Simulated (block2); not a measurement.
# H2Se (SMILES [SeH2]) at DMRG/STO-6G

What is the vertical electron affinity of H2Se at DMRG/STO-6G? The job is set up through a Python script.

The calculation is run with block2 0.5.4.

4 further runs of the same task are left out: 4 set aside as unsound or not needed. Runs told in other sessions of the task aren't counted.

### Step 1. The system as given

H2Se has 3 atoms, charge 0, and is taken as a singlet. SMILES: `[SeH2]`. The shape comes from GFN2-xTB, which is rough for such elements, and wasn't checked as a minimum.

Bond lengths: Se1–H2 1.438 Å, Se1–H3 1.438 Å. Angles: H2–Se1–H3 91.2°.

### Step 2. A single-point energy at DMRG/STO-6G

Input file job.py:

```python
import numpy as np
from pyscf import cc, dft, gto, mcscf, mp, scf
from pyblock2._pyscf.ao2mo import integrals as itg
from pyblock2.driver.core import DMRGDriver, SymmetryTypes

geom = [
    ("Se", (0.549910, -0.269430, 0.274820)),
    ("H", (0.044450, 1.070610, 0.141020)),
    ("H", (-0.594360, -0.801190, -0.415830)),
]
mol = gto.M(
    atom=geom,
    basis="sto-6g",
    charge=0,
    verbose=4,
)
print("basis functions = %d" % (mol.nao))
mf = scf.RHF(mol)
mf.conv_tol = 1e-10
mf.max_cycle = 200
mf.kernel()
if not mf.converged:
    mf = mf.newton().run(mf.mo_coeff, mf.mo_occ)
print(f"E(HF) = {mf.e_tot:.10f}")
ref = mf
pt = mp.MP2(ref, frozen=9).run()
mycc = cc.CCSD(ref, frozen=9)
mycc.max_cycle = 150
mycc.kernel()
print(f"E(MP2) = {pt.e_tot:.10f}")
if mycc.converged:
    print("CCSD total energy = %.10f" % (mycc.e_tot))
    print(f"E(CCSD(T)) = {mycc.e_tot + mycc.ccsd_t():.10f}")
    print(f"T1 diagnostic = {mycc.get_t1_diagnostic():.4f}")
ks = dft.RKS(mol, xc="m062x").set(conv_tol=1e-9, verbose=3).run()
if ks.converged:
    print(f"E(M06-2X) = {ks.e_tot:.8f}")
ks = dft.RKS(mol, xc="hse06").set(conv_tol=1e-9, verbose=3).run()
if ks.converged:
    print(f"E(HSE06) = {ks.e_tot:.8f}")
ks = dft.RKS(mol, xc="lda,vwn5").set(conv_tol=1e-9, verbose=3).run()
if ks.converged:
    print("E(SVWN5) = %.8f" % (ks.e_tot))
ks = dft.RKS(mol, xc="wb97x").set(conv_tol=1e-9, verbose=3).run()
if ks.converged:
    print(f"E(wB97X) = {ks.e_tot:.8f}")
ks = dft.RKS(mol, xc="r2scan").set(conv_tol=1e-9, verbose=3).run()
if ks.converged:
    print(f"E(r2SCAN) = {ks.e_tot:.8f}")
occ_no, mo = mcscf.addons.make_natural_orbitals(mp.MP2(mf, frozen=9).run())
mf.mo_coeff = mo
ncas, n_elec, spin, ecore, h1e, g2e, orb_sym = itg.get_rhf_integrals(mf, ncore=9, ncas=11, pg_symm=False, g2e_symm=1)
dmrg = DMRGDriver(scratch="./tmp", symm_type=SymmetryTypes.SU2, stack_mem=1500 << 20, n_threads=1)
idx = dmrg.orbital_reordering(h1e, g2e, method="fiedler")
print("orbital order:", idx.tolist())
h1e = h1e[np.ix_(idx, idx)]
g2e = g2e[np.ix_(idx, idx, idx, idx)]
orb_sym = np.array(orb_sym)[idx]
dmrg.initialize_system(n_sites=ncas, n_elec=n_elec, spin=spin, orb_sym=orb_sym)
mpo = dmrg.get_qc_mpo(h1e=h1e, g2e=g2e, ecore=ecore, iprint=1)
occs = np.array([1.7] * 9 + [0.3] * 2)[idx]
psi = dmrg.get_random_mps(tag="GS", bond_dim=50, nroots=1, occs=occs)
bond_dims = [50] * 3 + [100] * 2
noises = [0.0001] * 3 + [1e-05] * 2 + [0]
thrds = [1e-08] * 5
e = dmrg.dmrg(mpo, psi, n_sweeps=11, tol=1e-07, bond_dims=bond_dims, noises=noises, thrds=thrds, iprint=1)
ms, dws, es = dmrg.get_dmrg_results()
print("DW = %.3e" % (dws[-1]))
print("E(final) = %.10f" % (e))
dm1 = dmrg.get_1pdm(psi)
print("occupation numbers =", np.round(np.linalg.eigvalsh(dm1)[::-1], 5).tolist())
c_act = mf.mo_coeff[:, 9:20][:, idx]
dm_ao = c_act @ dm1 @ c_act.T + 2 * mf.mo_coeff[:, :9] @ mf.mo_coeff[:, :9].T
print("dipole moment (debye) =", np.round(scf.hf.dip_moment(mol, dm_ao, verbose=0), 4).tolist())
print("max block entropy = %.4f" % (max(dmrg.get_bipartite_entanglement(psi))))
ci = mcscf.CASCI(mf, 11, (9, 9))
ci.fix_spin_(ss=0)
ci.fcisolver.conv_tol = 1e-10
ci.fcisolver.max_cycle = 200
ci.kernel()
print(f"FCI energy = {ci.e_tot:.10f}")
```

Run with:

```sh
$ python job.py
```

Log:

```text
[INPUT] verbose = 4
[INPUT] num. atoms = 3
[INPUT] num. electrons = 36
[INPUT] charge = 0
[INPUT] spin (= nelec alpha-beta = 2S) = 0
[INPUT] symmetry False subgroup None
[INPUT] Mole.unit = angstrom
[INPUT] Symbol           X                Y                Z      unit          X                Y                Z       unit  Magmom
[INPUT]  1 Se     0.549910000000  -0.269430000000   0.274820000000 AA    1.039179293160  -0.509148909742   0.519334533553 Bohr   0.0
[INPUT]  2 H      0.044450000000   1.070610000000   0.141020000000 AA    0.083998326237   2.023159686221   0.266489178086 Bohr   0.0
[INPUT]  3 H     -0.594360000000  -0.801190000000  -0.415830000000 AA   -1.123177619396  -1.514029673740  -0.785804814378 Bohr   0.0

[... 44 lines left out ...]
converged SCF energy = -2388.83389911948
[... 32 lines left out ...]
CCSD converged
[... 15 lines left out ...]
converged SCF energy = -2390.2139179157
[... 21 lines left out ...]
converged SCF energy = -2386.52597205296
[... 21 lines left out ...]
converged SCF energy = -2390.34731871209
[... 11 lines left out ...]
integral symmetrize error =  0.0
integral cutoff error =  0.0
[... 34 lines left out ...]
Sweep =    5 | Direction = backward | Bond dimension =  100 | Noise =  0.00e+00 | Dav threshold =  1.00e-08
Time elapsed =      1.804 | E =   -2388.8725163590 | DE = 1.14e-13 | DW = 8.44160e-21

DW = 8.442e-21
E(final) = -2388.8725163590
occupation numbers = [2.0, 2.0, 1.99999, 1.99999, 1.99998, 1.99841, 1.99732, 1.97388, 1.96814, 0.03563, 0.02666]
dipole moment (debye) = [-1.1454, 0.5612, -0.5724]
max block entropy = 0.1600

******** <class 'pyscf.mcscf.casci.CASCI'> ********
CAS (9e+9e, 11o), ncore = 9, nvir = 0
natorb = False
canonicalization = True
sorting_mo_energy = False
max_memory 1800 MB (current use 280 MB)
******** <class 'pyscf.fci.addons.SpinPenaltyFCISolver'> ********
max. cycles = 200
conv_tol = 1e-10
davidson only = True
linear dependence = 1e-12
level shift = 0.001
max iter space = 12
max_memory 1800 MB
nroots = 1
pspace_size = 400
spin = None
Density matrix diagonal elements [1.99999774 1.99999673 1.99999337 1.99999096 1.99997814 1.99840569
 1.9971159  1.97377015 1.9681421  0.03563594 0.02697326]
CASCI converged
CASCI E = -2388.87251635927  E(CI) = -141.809339423049  S^2 = 0.0000000
FCI energy = -2388.8725163593
```

Run time: 12 s. Hardware: 1 thread of Arm Neoverse V1, shared host; peak memory 0.27 GiB.

### Step 3. The doublet anion: a single-point energy at DMRG/STO-6G

Input file mol.xyz:

```xyz
3
H2Se
Se     0.549910    -0.269430     0.274820
H      0.044450     1.070610     0.141020
H     -0.594360    -0.801190    -0.415830
```

Input file block2_dmrg.py:

```python
import numpy as np
from pyscf import cc, dft, gto, mcscf, mp, scf
from pyblock2._pyscf.ao2mo import integrals as itg
from pyblock2.driver.core import DMRGDriver, SymmetryTypes

mol = gto.M(atom="mol.xyz", basis="sto-6g", charge=-1, spin=1, verbose=3)
print("nao = %d" % (mol.nao))
mf = scf.ROHF(mol)
mf.conv_tol = 1e-10
mf.max_cycle = 200
mf.kernel()
if not mf.converged:
    mf = mf.newton().run(mf.mo_coeff, mf.mo_occ)
print("reference energy = %.10f" % (mf.e_tot))
# MP2, CCSD and CCSD(T) with the same frozen core
ref = scf.UHF(mol).run(mf.make_rdm1(), conv_tol=1e-10)
pt = mp.MP2(ref, frozen=9).run()
mycc = cc.CCSD(ref, frozen=9)
mycc.max_cycle = 150
mycc.kernel()
print("MP2 total energy = %.10f" % (pt.e_tot))
if mycc.converged:
    print("CCSD total energy = %.10f" % (mycc.e_tot))
    print(f"E(CCSD(T)) = {mycc.e_tot + mycc.ccsd_t():.10f}")
# a few density functionals on the same geometry and basis
ks = dft.UKS(mol, xc="m062x").set(conv_tol=1e-9, verbose=3).run(mf.make_rdm1())
if ks.converged:
    print(f"E(M06-2X) = {ks.e_tot:.8f}")
ks = dft.UKS(mol, xc="hse06").set(conv_tol=1e-9, verbose=3).run(mf.make_rdm1())
if ks.converged:
    print(f"E(HSE06) = {ks.e_tot:.8f}")
ks = dft.UKS(mol, xc="lda,vwn5").set(conv_tol=1e-9, verbose=3).run(mf.make_rdm1())
if ks.converged:
    print("E(SVWN5) = %.8f" % (ks.e_tot))
ks = dft.UKS(mol, xc="wb97x").set(conv_tol=1e-9, verbose=3).run(mf.make_rdm1())
if ks.converged:
    print(f"E(wB97X) = {ks.e_tot:.8f}")
ks = dft.UKS(mol, xc="r2scan").set(conv_tol=1e-9, verbose=3).run(mf.make_rdm1())
if ks.converged:
    print("E(r2SCAN) = %.8f" % (ks.e_tot))
# natural orbitals of MP2 give a compact matrix product state
occ_no, mo = mcscf.addons.make_natural_orbitals(mp.MP2(mf.to_uhf(), frozen=9).run())
mf.mo_coeff = mo
ncas, n_elec, spin, ecore, h1e, g2e, orb_sym = itg.get_rhf_integrals(mf, ncore=9, ncas=11, pg_symm=False, g2e_symm=1)
driver = DMRGDriver(scratch="./tmp", symm_type=SymmetryTypes.SU2, stack_mem=1500 << 20, n_threads=1)
# order the orbitals along the chain
idx = driver.orbital_reordering(h1e, g2e, method="gaopt")
print("orbital order:", idx.tolist())
h1e = h1e[np.ix_(idx, idx)]
g2e = g2e[np.ix_(idx, idx, idx, idx)]
orb_sym = np.array(orb_sym)[idx]
driver.initialize_system(n_sites=ncas, n_elec=n_elec, spin=spin, orb_sym=orb_sym)
mpo = driver.get_qc_mpo(h1e=h1e, g2e=g2e, ecore=ecore, iprint=1)
ket = driver.get_random_mps(tag="GS", bond_dim=50, nroots=1)
bond_dims = [50] * 4 + [100] * 2
noises = [0.0001] * 4 + [1e-05] * 2 + [0]
thrds = [1e-09] * 6
e = driver.dmrg(mpo, ket, n_sweeps=12, tol=1e-07, bond_dims=bond_dims, noises=noises, thrds=thrds, iprint=1)
ms, dws, es = driver.get_dmrg_results()
print("DW = %.3e" % (dws[-1]))
print(f"final energy = {e:.10f}")
dm1 = driver.get_1pdm(ket)
print("NOONs =", np.round(np.linalg.eigvalsh(dm1)[::-1], 5).tolist())
c_act = mf.mo_coeff[:, 9:20][:, idx]
dm_ao = c_act @ dm1 @ c_act.T + 2 * mf.mo_coeff[:, :9] @ mf.mo_coeff[:, :9].T
print("dipole moment (debye) =", np.round(scf.hf.dip_moment(mol, dm_ao, verbose=0), 4).tolist())
print("largest bipartite entropy = %.4f" % (max(driver.get_bipartite_entanglement(ket))))
csf, coef = driver.get_csf_coefficients(ket, cutoff=0.1, iprint=1)
print("leading coefficient squared = %.4f" % (np.max(np.abs(coef)) ** 2))
# exact diagonalisation in the same space
ci = mcscf.CASCI(mf, 11, (10, 9))
ci.fix_spin_(ss=0.75)
ci.fcisolver.conv_tol = 1e-10
ci.fcisolver.max_cycle = 200
ci.kernel()
print("E(FCI) = %.10f" % (ci.e_tot))
```

Run with:

```sh
$ python block2_dmrg.py
```

Log:

```text
nao = 20
[... 1 line left out ...]
reference energy = -2388.4577837057
[... 4 lines left out ...]
MP2 total energy = -2388.4791461037
[... 3 lines left out ...]
converged SCF energy = -2389.88220966947  <S^2> = 0.75336086  2S+1 = 2.003358
[... 3 lines left out ...]
converged SCF energy = -2386.18883872279  <S^2> = 0.75134656  2S+1 = 2.0013461
[... 3 lines left out ...]
converged SCF energy = -2390.0193915008  <S^2> = 0.75453012  2S+1 = 2.004525
[... 4 lines left out ...]
integral symmetrize error =  0.0
integral cutoff error =  0.0
[... 31 lines left out ...]
Sweep =    4 | Direction =  forward | Bond dimension =  100 | Noise =  1.00e-05 | Dav threshold =  1.00e-09
Time elapsed =      1.344 | E =   -2388.4908377079 | DE = 5.68e-14 | DW = 1.02689e-20

Sweep =    5 | Direction = backward | Bond dimension =  100 | Noise =  1.00e-05 | Dav threshold =  1.00e-09
Time elapsed =      1.594 | E =   -2388.4908377079 | DE = -2.84e-14 | DW = 1.70251e-20

Sweep =    6 | Direction =  forward | Bond dimension =  100 | Noise =  0.00e+00 | Dav threshold =  1.00e-08
Time elapsed =      1.774 | E =   -2388.4908377079 | DE = -1.14e-13 | DW = 9.96958e-21

DW = 9.970e-21
final energy = -2388.4908377079
NOONs = [2.0, 2.0, 2.0, 1.99999, 1.99999, 1.99949, 1.99846, 1.9807, 1.97408, 0.99703, 0.05025]
dipole moment (debye) = [-2.3036, 1.1287, -1.1512]
largest bipartite entropy = 0.1977
mps center changed (temporarily)
DTRIE T =      0.001
Number of CSF =          2 (cutoff =       0.1)
Sum of weights of included CSF =    0.975876775950910

CSF          0 22-02222222  =    0.982539712307185
CSF          1 2-+-2222222  =    0.102432854544937
leading coefficient squared = 0.9654
CASCI E = -2388.49083770818  E(CI) = -141.455397733488  S^2 = 0.7500000
E(FCI) = -2388.4908377082
```

Run time: 17 s. Hardware: 1 thread of Arm Neoverse V1, shared host; peak memory 0.26 GiB.

### Step 4. Outcome

Level: DMRG/STO-6G, 9 core orbitals frozen.

```
                                                                   quantity           value
                                           run 1, DMRG/STO-6G: total energy  -2388.87252 Eh
run 1, DMRG/STO-6G: dipole moment (of the density that the program reports)          1.40 D
                         run 1, DMRG/STO-6G: T1 diagnostic of the CCSD step           0.003
                                                doublet anion: total energy  -2388.49084 Eh
                          vertical electron affinity (to the doublet anion)      -10.386 eV
```

**Reading.** The anion lies 10.39 eV (1002 kJ/mol) above the neutral: the electron isn't bound at this level, and such a value depends on the basis. Without diffuse functions anions come out too high. In a minimal basis such a difference can be off by several eV, whatever the method.
